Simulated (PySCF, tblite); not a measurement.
# C7H5FO2: Lewis adducts

Aim: compute the Lewis adducts of C7H5FO2 (`O=C(O)c1ccc(F)cc1`).

Programs: tblite 0.8.0 and PySCF 2.14.0, with routines of our own; each step states its level. All values are computed. Atoms count from 0.

## 1. The system as given

15 atoms, charge 0, multiplicity 1; geometry from: start built from the parent or by distance geometry.

## 2. Relaxing the molecule with GFN2-xTB

What the job is given:

```
{"job": {"kind": "relax", "xc": "GFN2-xTB", "basis": "xTB"}, "charge": 0, "multiplicity": 1}
O      2.878300     0.731600    -0.419400
C      2.059500    -0.047900     0.139900
O      2.542900    -1.095500     1.000300
C      0.612200     0.043900    -0.008300
C     -0.223000    -0.879700     0.685100
C     -1.599500    -0.750500     0.486900
C     -2.123400     0.257700    -0.330100
F     -3.469000     0.354500    -0.465100
C     -1.246300     1.120000    -0.956100
C      0.100600     1.024000    -0.792900
H      3.512200    -1.258000     1.177400
H      0.174700    -1.665100     1.309800
H     -2.309700    -1.414600     0.995200
H     -1.710000     1.882400    -1.583800
H      0.791600     1.713100    -1.282800
```

On the command line:

```sh
OMP_NUM_THREADS=1 python redox_run.py task.json out
```

The driver reads the jobs from task.json and runs them one after another.

What it wrote:

```text
step      E/eV     max force
  0    -826.68220    4.654
  1    -826.97481    5.036
  2    -827.14462    1.067
  3    -827.18490    0.773
  4    -827.21773    0.572
  5    -827.25546    0.544
  6    -827.26895    0.315
  7    -827.27929    0.287
  8    -827.28401    0.228
  9    -827.28585    0.119
 10    -827.28647    0.052
 11    -827.28682    0.050
 12    -827.28707    0.037
 13    -827.28724    0.026
 14    -827.28734    0.024
 15    -827.28739    0.018
 16    -827.28743    0.016
 17    -827.28746    0.017
 18    -827.28751    0.026
 19    -827.28758    0.032
 20    -827.28765    0.024
 21    -827.28769    0.018
 22    -827.28772    0.017
 23    -827.28774    0.016
 24    -827.28777    0.013
 25    -827.28779    0.010
```

Relaxation path:

| step | energy from step 0 (eV) | largest force (eV/Å) |
| --- | --- | --- |
| 0 | 0.0000 | 4.6536 |
| 1 | -0.2926 | 5.0360 |
| 2 | -0.4624 | 1.0667 |
| 3 | -0.5027 | 0.7729 |
| 4 | -0.5355 | 0.5718 |
| 5 | -0.5733 | 0.5443 |
| 6 | -0.5868 | 0.3153 |
| 7 | -0.5971 | 0.2870 |
| 8 | -0.6018 | 0.2280 |
| 9 | -0.6037 | 0.1192 |
| 10 | -0.6043 | 0.0516 |
| 11 | -0.6046 | 0.0502 |
| 12 | -0.6049 | 0.0367 |
| 13 | -0.6050 | 0.0260 |
| 14 | -0.6051 | 0.0244 |
| 15 | -0.6052 | 0.0182 |
| 16 | -0.6052 | 0.0158 |
| 17 | -0.6053 | 0.0168 |
| 18 | -0.6053 | 0.0256 |
| 19 | -0.6054 | 0.0320 |
| 20 | -0.6055 | 0.0240 |
| 21 | -0.6055 | 0.0176 |
| 22 | -0.6055 | 0.0172 |
| 23 | -0.6055 | 0.0163 |
| 24 | -0.6056 | 0.0135 |
| 25 | -0.6056 | 0.0095 |

Close pairs (by a distance rule), those that changed most:

| bond | before (Å) | after (Å) | change (Å) |
| --- | --- | --- | --- |
| C1–O2 | 1.439 | 1.342 | -0.097 |
| O0–C1 | 1.261 | 1.205 | -0.056 |
| C3–C9 | 1.356 | 1.394 | +0.039 |
| C3–C4 | 1.425 | 1.393 | -0.032 |
| O2–H10 | 0.999 | 0.970 | -0.029 |
| C1–C3 | 1.458 | 1.480 | +0.023 |
| C8–C9 | 1.360 | 1.380 | +0.020 |
| C5–H12 | 1.097 | 1.079 | -0.019 |

The end geometry stands in the next job.

## 3. Harmonic vibrations with GFN2-xTB

What the job is given:

```
{"job": {"kind": "ir", "xc": "GFN2-xTB", "basis": "xTB"}, "charge": 0, "multiplicity": 1}
O      2.883033     0.648755    -0.354062
C      2.090469    -0.085797     0.180195
O      2.477742    -1.085792     0.986955
C      0.621104     0.008606     0.026373
C     -0.238485    -0.876174     0.674139
C     -1.604638    -0.760312     0.506535
C     -2.093233     0.245811    -0.310482
F     -3.423598     0.359581    -0.474782
C     -1.258813     1.138362    -0.963168
C      0.104751     1.013301    -0.790802
H      3.445547    -1.098817     1.048744
H      0.170644    -1.650402     1.303523
H     -2.291447    -1.433253     0.995160
H     -1.682892     1.906641    -1.589647
H      0.790991     1.685469    -1.282507
```

What it wrote:

```text
mode    cm-1     km/mol
  1      49.1      1.92
  2      99.8      1.52
  3     173.9      2.16
  4     280.5      5.18
  5     331.1      1.57
  6     369.8      9.24
  7     373.7      0.04
  8     464.3      2.75
  9     481.9      6.18
 10     566.1     54.41
 11     594.6     61.94
 12     605.4      0.13
 13     661.3     67.65
 14     712.6      9.26
 15     731.1    135.41
 16     830.5     23.27
 17     848.7     39.72
 18     870.1      0.04
 19     917.0      0.02
 20     926.8      0.00
 21    1010.0     20.10
 22    1103.2    190.06
 23    1120.4     49.77
 24    1144.0    103.24
 25    1161.5     26.67
 26    1226.5     25.24
 27    1248.1     14.76
 28    1280.0    375.03
 29    1333.6      1.87
 30    1410.6      1.70
 31    1472.7     23.95
 32    1583.5      8.13
 33    1591.6    121.61
 34    1758.7    453.81
 35    3102.7      0.59
 36    3106.4      3.82
 37    3115.3     10.35
 38    3115.9      3.91
 39    3455.4     46.96
ZPE 270.528  H(298)-E 294.873  G(298)-E 183.367 kJ/mol  S 373.99 J/(mol K)
```

Which atoms move in the most intense modes:

| cm⁻¹ | km/mol | atoms |
| --- | --- | --- |
| 595 | 61.9 | H10 56 %, C1 11 % |
| 661 | 67.7 | H10 25 %, C6 16 %, C3 12 % |
| 731 | 135.4 | C1 46 %, C3 16 % |
| 1103 | 190.1 | H13 24 %, O2 23 %, C1 15 %, H11 11 % |
| 1144 | 103.2 | H10 49 %, C3 17 %, O2 11 % |
| 1280 | 375.0 | C1 37 %, C3 21 %, H10 12 % |
| 1592 | 121.6 | C9 21 %, C8 21 %, C5 20 %, C4 20 % |
| 1759 | 453.8 | C1 62 %, O0 35 % |

## 4. Geometry optimisation at PBE0-D3(BJ)/ma-def2-SVP

The job, as its differences from that of step 3:

```diff
@@ -1,2 +1,2 @@
-{"job": {"kind": "ir", "xc": "GFN2-xTB", "basis": "xTB"}, "charge": 0, "multiplicity": 1}
+{"job": {"xc": "PBE0", "basis": "ma-def2-SVP", "d3": "d3bj", "grid": 1, "kind": "geom"}, "charge": 0, "multiplicity": 1}
 O      2.883033     0.648755    -0.354062
```

What it wrote:

```text
step   0  E = -519.15103414  max force = 0.012420
step   1  E = -519.15209593  max force = 0.001295
step   2  E = -519.15211210  max force = 0.000253
step   3  E = -519.15211411  max force = 0.000462
step   4  E = -519.15211608  max force = 0.000272
optimisation converged
```

Wall time 1.8 min (1 thread of Arm Neoverse V1, shared host); peak memory 0.85 GiB.

The steps of the relaxation:

```csv
step,energy from step 0 (eV),largest force component (eV/Å)
0,0.0000,0.6387
1,-0.0289,0.0666
2,-0.0293,0.0130
3,-0.0294,0.0238
4,-0.0294,0.0140
```

Close pairs (by a distance rule), those that changed most:

| bond | before (Å) | after (Å) | change (Å) |
| --- | --- | --- | --- |
| C8–H13 | 1.078 | 1.091 | +0.013 |
| C9–H14 | 1.079 | 1.092 | +0.012 |
| C5–H12 | 1.079 | 1.091 | +0.012 |
| C4–H11 | 1.078 | 1.091 | +0.012 |
| C6–F7 | 1.345 | 1.333 | -0.012 |
| C4–C5 | 1.381 | 1.391 | +0.010 |
| C8–C9 | 1.380 | 1.389 | +0.009 |
| C3–C4 | 1.393 | 1.400 | +0.007 |

The end geometry stands in the next job.

```
                         at the end point                value
  point group (found at 0.08 Å tolerance)                   Cs
rotational constants (GHz, main isotopes)  3.877, 0.776, 0.646
                        dipole moment (D)                 1.45
```

## 5. Single point (C7H5FO2): wB97X-D3(BJ)/ma-def2-SVP

Geometry: PBE0-D3(BJ)/ma-def2-SVP.

What the job is given:

```
{"job": {"kind": "sp", "xc": "wB97X", "basis": "ma-def2-SVP", "d3": "d3bj", "grid": 2}, "charge": 0, "multiplicity": 1}
O      2.900087     0.576854    -0.388817
C      2.098436    -0.127769     0.175178
O      2.472314    -1.107266     1.013184
C      0.627734    -0.013392     0.027573
C     -0.257284    -0.871886     0.691628
C     -1.630718    -0.728230     0.526145
C     -2.099178     0.281900    -0.307189
F     -3.414964     0.427690    -0.465709
C     -1.242717     1.147829    -0.980177
C      0.126765     0.992678    -0.807193
H      3.440164    -1.100489     1.041939
H      0.136661    -1.655584     1.339874
H     -2.340992    -1.384520     1.030911
H     -1.657070     1.925368    -1.623366
H      0.834109     1.650914    -1.315108
```

What it wrote:

```text
coarse grid: 13960 points
cycle   1  E = -519.5648665503  dE =  2.366e+00  |g| = 9.944e-01  |ddm| = 9.716e+00
cycle   2  E = -519.5156567913  dE =  4.921e-02  |g| = 1.208e+00  |ddm| = 4.879e+00
cycle   3  E = -519.7690355757  dE = -2.534e-01  |g| = 1.411e-01  |ddm| = 2.802e+00
cycle   4  E = -519.7721988191  dE = -3.163e-03  |g| = 7.181e-02  |ddm| = 4.089e-01
cycle   5  E = -519.7732348616  dE = -1.036e-03  |g| = 1.114e-02  |ddm| = 1.629e-01
cycle   6  E = -519.7732733767  dE = -3.852e-05  |g| = 4.482e-03  |ddm| = 4.500e-02
cycle   7  E = -519.7732795587  dE = -6.182e-06  |g| = 1.399e-03  |ddm| = 1.578e-02
final grid: 139336 points
cycle   8  E = -519.8585192323  dE = -2.729e-05  |g| = 6.074e-03  |ddm| = 1.497e-01
cycle   9  E = -519.8585180015  dE =  1.231e-06  |g| = 6.971e-03  |ddm| = 2.312e-02
cycle  10  E = -519.8585263773  dE = -8.376e-06  |g| = 6.457e-04  |ddm| = 1.100e-02
cycle  11  E = -519.8585264589  dE = -8.163e-08  |g| = 3.137e-04  |ddm| = 1.561e-03
cycle  12  E = -519.8585264858  dE = -2.687e-08  |g| = 7.769e-05  |ddm| = 9.948e-04
cycle  13  E = -519.8585264886  dE = -2.868e-09  |g| = 3.315e-05  |ddm| = 2.914e-04
converged SCF energy = -519.8585264886
```

Wall time 20 s (1 thread of Arm Neoverse V1, shared host); peak memory 0.97 GiB.

## 6. Geometry optimisation with GFN2-xTB

This step treats C₇H₆FO₂−, `[O-][C@@H](O)c1ccc(F)cc1`.

What the job is given:

```
{"job": {"kind": "relax", "xc": "GFN2-xTB", "basis": "xTB"}, "charge": -1, "multiplicity": 1}
O      2.916300     0.570700    -0.394100
C      2.087700    -0.119100     0.152200
O      2.489800    -1.114900     1.016400
C      0.625200     0.001200     0.007000
C     -0.260500    -0.875700     0.703000
C     -1.641700    -0.730000     0.517400
C     -2.098800     0.287700    -0.318200
F     -3.403500     0.436700    -0.460700
C     -1.233700     1.141000    -0.981400
C      0.117400     0.990000    -0.801900
H      3.433200    -1.104500     1.035100
H      0.128200    -1.662300     1.339700
H     -2.352200    -1.382200     1.047500
H     -1.649600     1.923400    -1.632200
H      0.826600     1.667800    -1.314600
H      1.934700    -0.845800    -0.623800
```

What it wrote:

```text
step      E/eV     max force
  0    -843.98170    7.294
  1    -844.91497    4.289
  2    -845.38457    2.338
  3    -845.72395    1.182
  4    -845.81304    1.001
  5    -845.88640    0.661
  6    -845.91995    0.479
  7    -845.93687    0.431
  8    -845.95548    0.491
  9    -845.97216    0.461
 10    -845.98591    0.334
 11    -845.99548    0.204
 12    -846.00098    0.185
 13    -846.00449    0.143
 14    -846.00820    0.177
 15    -846.01244    0.181
 16    -846.01760    0.227
 17    -846.02351    0.227
 18    -846.02857    0.163
 19    -846.03210    0.142
 20    -846.03484    0.136
 21    -846.03721    0.110
 22    -846.03940    0.162
 23    -846.04209    0.189
 24    -846.04520    0.218
 25    -846.04889    0.197
 26    -846.05243    0.213
 27    -846.05730    0.147
 28    -846.06026    0.165
 29    -846.06543    0.140
 30    -846.06887    0.177
 31    -846.06983    0.424
 32    -846.07251    0.393
 33    -846.07554    0.095
 34    -846.07704    0.079
 35    -846.08017    0.122
 36    -846.08114    0.095
 37    -846.08332    0.074
 38    -846.08439    0.063
 39    -846.08521    0.102
 40    -846.08583    0.067
 41    -846.08641    0.146
 42    -846.08691    0.110
 43    -846.08743    0.060
 44    -846.08775    0.041
 45    -846.08820    0.034
 46    -846.08853    0.053
 47    -846.08880    0.043
 48    -846.08903    0.084
 49    -846.08921    0.033
 50    -846.08939    0.028
 51    -846.08953    0.030
 52    -846.08961    0.026
 53    -846.08973    0.024
 54    -846.08981    0.026
 55    -846.08989    0.023
 56    -846.08997    0.029
 57    -846.09006    0.037
 58    -846.09015    0.038
 59    -846.09025    0.034
 60    -846.09035    0.038
 61    -846.09050    0.038
 62    -846.09075    0.036
 63    -846.09117    0.047
 64    -846.09159    0.055
 65    -846.09192    0.051
 66    -846.09219    0.037
 67    -846.09242    0.042
 68    -846.09274    0.053
 69    -846.09315    0.061
 70    -846.09356    0.062
 71    -846.09391    0.051
 72    -846.09419    0.044
 73    -846.09444    0.048
 74    -846.09470    0.051
 75    -846.09494    0.062
 76    -846.09532    0.064
 77    -846.09596    0.102
 78    -846.09660    0.087
 79    -846.09728    0.102
 80    -846.09776    0.084
 81    -846.09814    0.063
 82    -846.09856    0.095
 83    -846.09915    0.090
 84    -846.09966    0.059
 85    -846.10003    0.052
 86    -846.10037    0.034
 87    -846.10055    0.032
 88    -846.10068    0.036
 89    -846.10078    0.034
 90    -846.10086    0.017
 91    -846.10090    0.020
 92    -846.10092    0.018
 93    -846.10094    0.016
 94    -846.10096    0.014
 95    -846.10099    0.018
 96    -846.10103    0.016
 97    -846.10107    0.015
 98    -846.10110    0.010
```

Hardware: 1 thread of Arm Neoverse V1, shared host.

Relaxation path: (not every step is listed)

```
step  energy from step 0 (eV)  largest force (eV/Å)
   0                   0.0000                7.2944
   1                  -0.9333                4.2886
   2                  -1.4029                2.3378
   3                  -1.7422                1.1820
   4                  -1.8313                1.0011
   5                  -1.9047                0.6610
   6                  -1.9382                0.4789
   7                  -1.9552                0.4311
   8                  -1.9738                0.4911
  16                  -2.0359                0.2271
  24                  -2.0635                0.2179
  32                  -2.0908                0.3932
  40                  -2.1041                0.0675
  48                  -2.1073                0.0837
  56                  -2.1083                0.0287
  64                  -2.1099                0.0550
  72                  -2.1125                0.0443
  80                  -2.1161                0.0836
  88                  -2.1190                0.0363
  93                  -2.1192                0.0159
  94                  -2.1193                0.0144
  95                  -2.1193                0.0180
  96                  -2.1193                0.0157
  97                  -2.1194                0.0153
  98                  -2.1194                0.0102
```

Close pairs (by a distance rule), those that changed most:

```
  bond  before (Å)  after (Å)  change (Å)
 C1–O2       1.378      1.500      +0.122
 C1–C3       1.475      1.558      +0.084
C1–H15       1.074      1.146      +0.072
 O0–C1       1.209      1.274      +0.065
 C6–F7       1.321      1.375      +0.054
 C3–C4       1.428      1.388      -0.040
C9–H14       1.107      1.081      -0.026
O2–H10       0.944      0.963      +0.020
```

The next job starts from the end point, and lists it.

## 7. Vibrational analysis with GFN2-xTB

What the job is given:

```
{"job": {"kind": "ir", "xc": "GFN2-xTB", "basis": "xTB"}, "charge": -1, "multiplicity": 1}
O      2.879484     0.459626    -0.667713
C      2.148659    -0.464224    -0.182147
O      2.494240    -0.822843     1.233056
C      0.616881    -0.179133    -0.147479
C     -0.282141    -1.044151     0.460276
C     -1.640513    -0.776770     0.446205
C     -2.081126     0.364902    -0.196132
F     -3.429434     0.632649    -0.219637
C     -1.213977     1.244529    -0.812707
C      0.140212     0.961098    -0.777051
H      3.055866    -0.086620     1.498154
H      0.094821    -1.925523     0.958702
H     -2.355281    -1.433834     0.923250
H     -1.602005     2.127863    -1.301200
H      0.874934     1.613160    -1.228615
H      2.218553    -1.486480    -0.695715
```

What it wrote:

```text
mode    cm-1     km/mol
  1      24.2      1.68
  2      87.6      6.58
  3     150.7      4.10
  4     212.3     59.37
  5     245.8     49.70
  6     320.9      2.52
  7     353.6      2.48
  8     359.7      6.32
  9     426.2      4.14
 10     484.6      6.09
 11     485.9     19.57
 12     581.2     11.35
 13     603.0      1.00
 14     641.5     11.03
 15     733.5     39.93
 16     765.4    309.11
 17     810.9     58.01
 18     835.0     89.54
 19     861.8      1.02
 20     905.1      0.28
 21     925.5      1.18
 22    1006.5     11.30
 23    1095.4      0.90
 24    1105.2      7.19
 25    1123.4      4.07
 26    1155.6     26.32
 27    1192.7    141.52
 28    1236.6     92.55
 29    1244.2      0.73
 30    1308.1     14.85
 31    1337.7      3.37
 32    1380.9    445.52
 33    1410.8     45.89
 34    1462.0     66.41
 35    1578.1      4.68
 36    1594.4     24.57
 37    2279.9    489.61
 38    3056.2     60.52
 39    3060.5     52.51
 40    3074.1     21.73
 41    3081.4     41.34
 42    3567.4      6.31
ZPE 288.092  H(298)-E 314.734  G(298)-E 198.308 kJ/mol  S 390.49 J/(mol K)
```

Hardware: 1 thread of Arm Neoverse V1, shared host.

The strongest bands and the atoms that carry them (share of the mass-weighted mode):

| cm⁻¹ | km/mol | atoms |
| --- | --- | --- |
| 765 | 309.1 | C1 58 %, O2 22 % |
| 835 | 89.5 | C1 23 %, C3 14 %, H12 12 % |
| 1193 | 141.5 | C6 33 %, C3 13 % |
| 1237 | 92.5 | H15 77 % |
| 1381 | 445.5 | C1 48 %, O0 23 % |
| 1462 | 66.4 | C6 15 %, C9 13 %, C3 12 %, C4 12 % |
| 2280 | 489.6 | H15 95 % |
| 3056 | 60.5 | H12 84 % |

## 8. Relaxing the molecule at PBE0-D3(BJ)/ma-def2-SVP

This step treats C₇H₆FO₂−, `[O-][C@@H](O)c1ccc(F)cc1`.

The job, as its differences from that of step 7:

```diff
@@ -1,2 +1,2 @@
-{"job": {"kind": "ir", "xc": "GFN2-xTB", "basis": "xTB"}, "charge": -1, "multiplicity": 1}
+{"job": {"xc": "PBE0", "basis": "ma-def2-SVP", "d3": "d3bj", "grid": 1, "kind": "geom"}, "charge": -1, "multiplicity": 1}
 O      2.879484     0.459626    -0.667713
```

What it wrote:

```text
step   0  E = -519.75048681  max force = 0.017007
step   1  E = -519.75225371  max force = 0.007278
step   2  E = -519.75204691  max force = 0.008925
step   3  E = -519.75261215  max force = 0.001987
step   4  E = -519.75261642  max force = 0.000760
step   5  E = -519.75260546  max force = 0.000953
step   6  E = -519.75262190  max force = 0.000292
optimisation converged
```

Wall time 2.9 min (1 thread of Arm Neoverse V1, shared host); peak memory 0.89 GiB.

Relaxation path: (the energy doesn't fall at every step)

| step | energy from step 0 (eV) | largest force component (eV/Å) |
| --- | --- | --- |
| 0 | 0.0000 | 0.8745 |
| 1 | -0.0481 | 0.3742 |
| 2 | -0.0425 | 0.4589 |
| 3 | -0.0578 | 0.1022 |
| 4 | -0.0579 | 0.0391 |
| 5 | -0.0577 | 0.0490 |
| 6 | -0.0581 | 0.0150 |

Close pairs (by a distance rule), those that changed most:

| bond | before (Å) | after (Å) | change (Å) |
| --- | --- | --- | --- |
| O0–C1 | 1.274 | 1.298 | +0.023 |
| C6–F7 | 1.375 | 1.358 | -0.017 |
| C1–O2 | 1.500 | 1.486 | -0.014 |
| C9–H14 | 1.081 | 1.095 | +0.014 |
| C4–H11 | 1.080 | 1.094 | +0.014 |
| C8–C9 | 1.384 | 1.397 | +0.013 |
| C4–C5 | 1.385 | 1.396 | +0.012 |
| C8–H13 | 1.081 | 1.093 | +0.012 |

The next job starts from the end point, and lists it.

```
                         at the end point                value
  point group (found at 0.08 Å tolerance)                   C1
rotational constants (GHz, main isotopes)  3.612, 0.753, 0.647
```

## 9. Single point (C₇H₆FO₂−): wB97X-D3(BJ)/ma-def2-SVP

Geometry: PBE0-D3(BJ)/ma-def2-SVP.

What the job is given:

```
{"job": {"kind": "sp", "xc": "wB97X", "basis": "ma-def2-SVP", "d3": "d3bj", "grid": 2}, "charge": -1, "multiplicity": 1}
O      2.876850     0.645599    -0.415105
C      2.175959    -0.309261     0.114601
O      2.376328    -0.412407     1.583437
C      0.645986    -0.169133    -0.078106
C     -0.267076    -1.086211     0.449600
C     -1.641764    -0.934566     0.256486
C     -2.089165     0.154293    -0.481524
F     -3.423570     0.310504    -0.677120
C     -1.213383     1.083480    -1.024915
C      0.156918     0.907953    -0.816493
H      2.866345     0.408356     1.721760
H      0.110920    -1.928380     1.037382
H     -2.366433    -1.639919     0.671063
H     -1.608709     1.923766    -1.601767
H      0.912397     1.595144    -1.212192
H      2.427598    -1.359834    -0.234663
```

What it wrote:

```text
coarse grid: 14584 points
cycle   1  E = -520.1180232678  dE =  2.010e+00  |g| = 1.101e+00  |ddm| = 9.131e+00
cycle   2  E = -520.0344070712  dE =  8.362e-02  |g| = 1.353e+00  |ddm| = 3.278e+01
cycle   3  E = -520.3768901822  dE = -3.425e-01  |g| = 1.373e-01  |ddm| = 2.755e+01
cycle   4  E = -520.3797294999  dE = -2.839e-03  |g| = 7.760e-02  |ddm| = 7.622e-01
cycle   5  E = -520.3809612778  dE = -1.232e-03  |g| = 1.404e-02  |ddm| = 7.248e-01
cycle   6  E = -520.3810126909  dE = -5.141e-05  |g| = 4.245e-03  |ddm| = 2.685e-01
cycle   7  E = -520.3810188801  dE = -6.189e-06  |g| = 9.811e-04  |ddm| = 8.348e-02
final grid: 144712 points
cycle   8  E = -520.4681883759  dE = -3.033e-05  |g| = 6.871e-03  |ddm| = 1.632e-01
cycle   9  E = -520.4681874191  dE =  9.569e-07  |g| = 7.541e-03  |ddm| = 4.425e-02
cycle  10  E = -520.4681974125  dE = -9.993e-06  |g| = 3.930e-04  |ddm| = 3.650e-02
cycle  11  E = -520.4681974543  dE = -4.177e-08  |g| = 2.836e-04  |ddm| = 6.164e-03
cycle  12  E = -520.4681974761  dE = -2.182e-08  |g| = 8.375e-05  |ddm| = 4.336e-03
cycle  13  E = -520.4681974786  dE = -2.504e-09  |g| = 2.813e-05  |ddm| = 1.218e-03
converged SCF energy = -520.4681974786
```

It took 21 s on 1 thread of Arm Neoverse V1, shared host; peak memory 0.99 GiB.

(Continued in part 2 of 2.)
